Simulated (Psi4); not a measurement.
# wB97X/cc-pVDZ run of C2H4BrCl (1-bromo-1-chloroethane)

Aim: the energy change on altering one bond length of C2H4BrCl (1-bromo-1-chloroethane) at wB97X/cc-pVDZ, from 2 runs. 

The calculation is run with Psi4 1.11.

## (1) Starting point

C2H4BrCl has 8 atoms, charge 0, and is taken as a singlet. SMILES: `CC(Cl)Br`. The coordinates come from a PBE0-D4/def2-TZVP relaxation.

Bond lengths: C1–C2 1.503 Å, C2–Cl3 1.770 Å, C2–Br4 1.948 Å, C1–H5 1.090 Å, C1–H6 1.091 Å, C1–H7 1.092 Å, C2–H8 1.086 Å. Some angles: C1–C2–Cl3 111.2°, C1–C2–Br4 110.6°, Cl3–C2–Br4 110.6°, C1–C2–H8 112.9°, Cl3–C2–H8 106.6°, Br4–C2–H8 104.7°, C2–C1–H5 110.7°, C2–C1–H6 109.8°, C2–C1–H7 109.4°, H5–C1–H6 109.0°.

## (2) Energy and gradient at wB97X/cc-pVDZ

Contents of calc.inp:

```
memory 1.6 GB

molecule m {
  0 1
  C
  C 1 R2
  Cl 2 R3 1 A3
  Br 2 R4 1 A4 3 D4
  H 1 R5 2 A5 3 D5
  H 1 R6 5 A6 2 D6
  H 1 R7 5 A7 6 D7
  H 2 R8 1 A8 5 D8

  R2 = 1.502764
  R3 = 1.770137
  A3 = 111.23429
  R4 = 1.948104
  A4 = 110.62622
  D4 = -123.31574
  R5 = 1.089982
  A5 = 110.65213
  D5 = 61.25195
  R6 = 1.091222
  A6 = 108.96274
  D6 = -120.86648
  R7 = 1.092245
  A7 = 108.85945
  D7 = -118.89541
  R8 = 1.086171
  A8 = 112.86958
  D8 = -179.01935
  symmetry c1
}

set basis cc-pVDZ
set reference rks
set puream true
set e_convergence 1e-09
set d_convergence 1e-08
set scf_type pk
set dft_radial_points 99
set dft_spherical_points 590

e, wfn = gradient("wb97x", return_wfn=True)
oeprop(wfn, "LOWDIN_CHARGES", "MAYER_INDICES", "WIBERG_LOWDIN_INDICES")
print_variables()
```

On the command line:

```console
$ psi4 -n 1 calc.inp calc.out
```

calc.out:

```text
Psi4 1.11 release

gradient() will perform analytic gradient computation.

   => Loading Basis Set <=

    Name: CC-PVDZ
    Role: ORBITAL
    Keyword: BASIS

         ---------------------------------------------------------
                                   SCF
                              RKS Reference
                        1 Threads,   1525 MiB Core
         ---------------------------------------------------------

  ==> Geometry <==

    Molecular point group: c1
    Full point group: C1

    Geometry (in Angstrom), charge = 0, multiplicity = 1:

[... 139 lines left out ...]
                        Total Energy        Delta E     RMS |[F,P]|
[... 5 lines left out ...]
   @RKS iter   4: -3112.96157395788032   -1.59925e-03   1.85822e-04 ADIIS/DIIS
[... 4 lines left out ...]
   @RKS iter   9: -3112.96176562211531   -7.77891e-09   2.10914e-07 DIIS
[... 30 lines left out ...]
    Final Occupation by Irrep:
[... 12 lines left out ...]
    DFT Exchange-Correlation Energy =    -102.3680030739723463
[... 18 lines left out ...]
 Dipole Y            :          5.8710644           -5.6027382            0.2683261
[... 202 lines left out ...]
  "SCF TOTAL ENERGY"            =>   -3112.961765622837
[... 5 lines left out ...]
  Array Variable Map:
  ----------------------------------------------------------------------------
  "CURRENT DIPOLE"              =>       0.484334965496 ... -0.581131687324 1 by 3
  "CURRENT GRADIENT"            =>      -0.001084629476 ... -0.001973576858 8 by 3
  "DFT TOTAL GRADIENT"          =>      -0.001084629476 ... -0.001973576858 8 by 3
  "SCF DIPOLE"                  =>       0.484334965496 ... -0.581131687324 1 by 3
  "SCF TOTAL ENERGIES"          =>   -3111.292065884376 ... -3112.961765622837 1 by 13
  "SCF TOTAL GRADIENT"          =>      -0.001084629476 ... -0.001973576858 8 by 3

    Psi4 run time: 0:03:45.21
```

It took 3.8 min on 1 thread of AMD EPYC 7R43 (Zen 3), shared host; peak memory 1.2 GiB.

## (3) The distorted shape at the same level

Contents of calc.py:

```python
import psi4

psi4.set_memory(1600000000)
psi4.set_num_threads(1)
psi4.set_output_file('psi4.out', False)

mol = psi4.geometry("""
0 1
C
C 1 3.3061
Cl 2 1.770137 1 111.2343
Br 2 1.948104 3 110.58267 1 123.34064
H 1 1.089982 2 110.65212 3 61.25195
H 1 1.091222 5 108.96274 2 -120.86648
H 1 1.092245 5 108.85945 6 -118.89541
H 2 1.086171 3 106.56689 4 113.25176
units angstrom
symmetry c1
""")

psi4.set_options({
    'basis': 'cc-pVDZ',
    'puream': True,
    'e_convergence': 1e-09,
    'd_convergence': 1e-08,
    'scf_type': 'pk',
    'dft_radial_points': 99,
    'dft_spherical_points': 590,
})

E = psi4.gradient("WB97X")
print('gradient / Eh bohr^-1')
print(E.np.round(6))
for k, v in sorted(psi4.core.scalar_variables().items()):
    print(f'{k:45s} {v:18.10f}')
```

On the command line:

```console
$ python calc.py
```

psi4.out:

```text
Psi4 1.11 release

gradient() will perform analytic gradient computation.

   => Loading Basis Set <=

    Name: CC-PVDZ
    Role: ORBITAL
    Keyword: BASIS

         ---------------------------------------------------------
                                   SCF
                              RKS Reference
                        1 Threads,   1525 MiB Core
         ---------------------------------------------------------

  ==> Geometry <==

    Molecular point group: c1
    Full point group: C1

    Geometry (in Angstrom), charge = 0, multiplicity = 1:

[... 139 lines left out ...]
                        Total Energy        Delta E     RMS |[F,P]|
[... 4 lines left out ...]
   @RKS iter   3: -3112.71817025855989   -8.15002e-01   1.95902e-03 DIIS/ADIIS
[... 3 lines left out ...]
   @RKS iter   7: -3112.73798597872519   -4.95364e-05   2.76408e-05 DIIS
[... 3 lines left out ...]
   @RKS iter  11: -3112.73799299108441   -1.72508e-08   1.35949e-07 DIIS
[... 3 lines left out ...]
  Energy and wave function converged.
[... 37 lines left out ...]
    One-Electron Energy =               -4877.6767821856983574
[... 3 lines left out ...]
    VV10 Nonlocal Energy =                  0.0000000000000000
[... 17 lines left out ...]
 Dipole Z            :         14.5637148          -15.2868944           -0.7231796
[... 73 lines left out ...]
   => LibXC Density Thresholds  <==

    XC_HYB_GGA_XC_WB97X:  1.00E-14

   => Molecular Quadrature <=

    Radial Scheme          =       TREUTLER
    Pruning Scheme         =           NONE
    Nuclear Scheme         =       TREUTLER

    Blocking Scheme        =         OCTREE
    BS radius alpha        =              1
    Pruning alpha          =              1
    Radial Points          =             99
    Spherical Points       =            590
    Total Points           =         438829
    Total Blocks           =           3222
    Max Points             =            256
    Max Functions          =             93
    Weights Tolerance      =       1.00E-15

  -Total Gradient:
     Atom            X                  Y                   Z
    ------   -----------------  -----------------  -----------------
       1       -0.002832242654    -0.000279968275     0.009145902706
       2        0.023375881046     0.009030608129    -0.001228729137
       3       -0.000680358956    -0.010188704245     0.013840630801
[... 4 lines of this table left out ...]
       8       -0.011512541758    -0.005364789867     0.011493666878

	total time  =        144 seconds =       2.40 minutes
```

On the terminal:

```text
gradient / Eh bohr^-1
[[-0.002832 -0.00028   0.009146]
 [ 0.023376  0.009031 -0.001229]
 [-0.00068  -0.010189  0.013841]
 [-0.010372  0.006779  0.013585]
 [ 0.010749  0.0057   -0.015799]
 [-0.000184 -0.010835 -0.015461]
 [-0.008545  0.005145 -0.015555]
 [-0.011513 -0.005365  0.011494]]
CURRENT ENERGY                                  -3112.7379929918
CURRENT REFERENCE ENERGY                        -3112.7379929918
DD SOLVATION ENERGY                                 0.0000000000
DFT FUNCTIONAL TOTAL ENERGY                     -3112.7379929918
DFT TOTAL ENERGY                                -3112.7379929918
DFT VV10 ENERGY                                     0.0000000000
DFT XC ENERGY                                    -102.1785000737
GRID ELECTRONS ALPHA                               34.0000000803
GRID ELECTRONS BETA                                34.0000000803
GRID ELECTRONS TOTAL                               68.0000001607
NUCLEAR REPULSION ENERGY                          279.0622561190
ONE-ELECTRON ENERGY                             -4877.6767821857
PCM POLARIZATION ENERGY                             0.0000000000
PE ENERGY                                           0.0000000000
SCF ITERATION ENERGY                            -3112.7379929918
SCF ITERATIONS                                     14.0000000000
SCF TOTAL ENERGY                                -3112.7379929918
TWO-ELECTRON ENERGY                              1588.0550331487
XC GRID RADIAL POINTS                              99.0000000000
XC GRID SPHERICAL POINTS                          590.0000000000
XC GRID TOTAL POINTS                           438829.0000000000
```

Wall time 3.6 min (1 thread of AMD EPYC 7R43 (Zen 3), shared host); peak memory 1.1 GiB.

## (4) What came out

Level: wB97X/cc-pVDZ.

| quantity | value |
| --- | --- |
| first shape: total energy | -3112.96177 Eh |
| first shape: dipole moment | 2.04 D |
| first shape: HOMO energy | -10.43 eV |
| first shape: LUMO energy | 1.91 eV |
| first shape: HOMO–LUMO gap | 12.34 eV |
| first shape: largest force on an atom | 0.334 eV/Å |
| distorted shape: total energy | -3112.73799 Eh |
| distorted shape: dipole moment | 2.13 D |
| distorted shape: HOMO energy | -8.12 eV |
| distorted shape: LUMO energy | -2.36 eV |
| distorted shape: HOMO–LUMO gap | 5.76 eV |
| distorted shape: largest force on an atom | 1.290 eV/Å |
| energy change with the C1–C2 bond stretched from 1.503 to 3.306 Å | 6.089 eV |

One bond (distorted shape) is far stretched, which a spin-restricted single reference describes badly; a broken-symmetry solution may lie lower. With the C1–C2 bond stretched from 1.503 to 3.306 Å the energy rises by 6.09 eV (140 kcal/mol). The first shape isn't relaxed at this level, so the change isn't measured from a minimum. A restricted reference can't describe the breaking bond well at this length. The largest force (first shape) is 0.33 eV/Å: the shape isn't a stationary point for this species at this level.
